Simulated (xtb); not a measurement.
# C2H6GeS (SMILES S/C=[CH]\[GeH3]): GFN1-xTB

Wanted: a geometry optimisation of C2H6GeS. 

The results are computed with xtb 6.7.1 later snapshot.

1 further run of the same task is left out (set aside as unsound or not needed).

**1. Starting point**

C2H6GeS has 10 atoms, charge 0, and is taken as a singlet. SMILES: `S/C=[CH]\[GeH3]`. All atoms were displaced at random from a relaxed shape. The run starts from this shape.

Bond lengths: S1–C2 1.722 Å, C2–C3 1.498 Å, C3–Ge4 1.847 Å, S1–H5 1.362 Å, C2–H6 1.054 Å, C3–H7 1.147 Å, Ge4–H8 1.461 Å, Ge4–H9 1.571 Å, Ge4–H10 1.479 Å. Some angles: S1–C2–C3 120.9°, C2–C3–Ge4 119.1°, S1–C2–H6 119.6°, C3–C2–H6 119.0°, C2–S1–H5 96.8°, C2–C3–H7 107.6°, Ge4–C3–H7 133.1°, C3–Ge4–H8 112.8°, C3–Ge4–H9 112.4°, C3–Ge4–H10 106.9°.

**2. A structure relaxation at GFN1-xTB**

Input file detailed.inp:

```
$opt
   hessian=lindh-d2
$end
```

Input file geom.xyz:

```xyz
10

S     -1.773470     0.985730    -0.160310
C     -0.092660     1.262750    -0.410310
C      0.916180     0.201360    -0.096260
Ge     0.327290    -1.480750     0.386790
H     -2.197440     2.227890    -0.523570
H      0.244290     2.230580    -0.657400
H      1.955620     0.634210    -0.315780
H     -0.562230    -2.076590    -0.607910
H     -0.367570    -1.488830     1.796120
H      1.527260    -2.336760     0.509600
```

Run with:

```bash
$ xtb geom.xyz --opt normal --input detailed.inp --gfn 1 -P 1 > run.log
```

Standard output:

```text
* xtb version 6.7.1
[...]
          :  # basis functions                  40          :
[...]
          :  # electrons                        24          :
[...]
          :  Hamiltonian                  GFN1-xTB          :
[...]
          :  net charge                          0          :
          :  unpaired electrons                  0          :
[...]
   *** convergence criteria satisfied after 12 iterations ***
[...]
   *** GEOMETRY OPTIMIZATION CONVERGED AFTER 9 ITERATIONS ***
[...]
   *** convergence criteria satisfied after 3 iterations ***
[...]
         ::                     SUMMARY                     ::
         :::::::::::::::::::::::::::::::::::::::::::::::::::::
         :: total energy             -12.793639131063 Eh    ::
         :: gradient norm              0.000864424656 Eh/a0 ::
         :: HOMO-LUMO gap              4.014006447278 eV    ::
         ::.................................................::
         :: SCC energy               -12.927433566964 Eh    ::
         :: -> electrostatic           0.021444385808 Eh    ::
         :: repulsion energy           0.137530579867 Eh    ::
         :: dispersion energy         -0.003736143966 Eh    ::
         :: halogen bond corr.         0.000000000000 Eh    ::
         :: add. restraining           0.000000000000 Eh    ::
         :: total charge              -0.000000000000 e     ::
         :::::::::::::::::::::::::::::::::::::::::::::::::::::
[...]
        12        2.0000           -0.4231073             -11.5133 (HOMO)
        13                         -0.2755953              -7.4993 (LUMO)
[...]
     #   Z sym  total        # sym  WBO       # sym  WBO       # sym  WBO
 ---------------------------------------------------------------------------
     1  16      2.329 --     2      1.057     5      0.954     4      0.200
     2   6      3.966 --     3      1.817     1      1.057     6      0.976
     3   6      3.969 --     2      1.817     4      1.030     7      0.945
     4  32      4.142 --     3      1.030    10      0.924     8      0.921
                             9      0.921     1      0.200
     5   1      0.985 --     1      0.954
     6   1      1.005 --     2      0.976
     7   1      1.000 --     3      0.945
     8   1      0.997 --     4      0.921
     9   1      0.997 --     4      0.921
    10   1      0.994 --     4      0.924
 ---------------------------------------------------------------------------
[...]
          | TOTAL ENERGY              -12.793639131063 Eh   |
          | GRADIENT NORM               0.000864424656 Eh/α |
          | HOMO-LUMO GAP               4.014006447278 eV   |
           -------------------------------------------------
[...]
```

Standard error:

```text
normal termination of xtb
```

Wall time 0.074 s (1 thread of Arm Neoverse V2, shared host).

Steps, from the record of the run:

```csv
step,energy from the first frame kept (eV)
0,0.0000
1,-0.6695
2,-0.6922
3,-0.7900
4,-0.7995
5,-0.8086
6,-0.8100
7,-0.8104
8,-0.8105
```

After the run. Bond lengths: S1–C2 1.746 Å, C2–C3 1.336 Å, C3–Ge4 1.926 Å, S1–H5 1.320 Å, C2–H6 1.084 Å, C3–H7 1.088 Å, Ge4–H8 1.486 Å, Ge4–H9 1.487 Å, Ge4–H10 1.489 Å. Some angles: S1–C2–C3 117.7°, C2–C3–Ge4 116.8°, S1–C2–H6 117.7°, C3–C2–H6 124.5°, C2–S1–H5 98.9°, C2–C3–H7 118.9°, Ge4–C3–H7 124.3°, C3–Ge4–H8 111.2°, C3–Ge4–H9 111.2°, C3–Ge4–H10 110.8°.

**3. Summary of results**

At GFN1-xTB:

| quantity | value |
| --- | --- |
| total energy at the end | -12.79364 Eh |
| dipole moment | 3.77 D |
| HOMO energy | -11.51 eV |
| LUMO energy | -7.50 eV |
| HOMO–LUMO gap | 4.01 eV |
| dispersion energy | -9.81 kJ/mol |

In words: At the final geometry: Bond lengths: S1–C2 1.746 Å, C2–C3 1.336 Å, C3–Ge4 1.926 Å, S1–H5 1.320 Å, C2–H6 1.084 Å, C3–H7 1.088 Å, Ge4–H8 1.486 Å, Ge4–H9 1.487 Å, Ge4–H10 1.489 Å. Some angles: S1–C2–C3 117.7°, C2–C3–Ge4 116.8°, S1–C2–H6 117.7°, C3–C2–H6 124.5°, C2–S1–H5 98.9°, C2–C3–H7 118.9°, Ge4–C3–H7 124.3°, C3–Ge4–H8 111.2°, C3–Ge4–H9 111.2°, C3–Ge4–H10 110.8°. The optimisation took 9 steps and changed the energy by -0.811 eV. Mulliken charges run from -0.13 on C3 to +0.15 on H5.
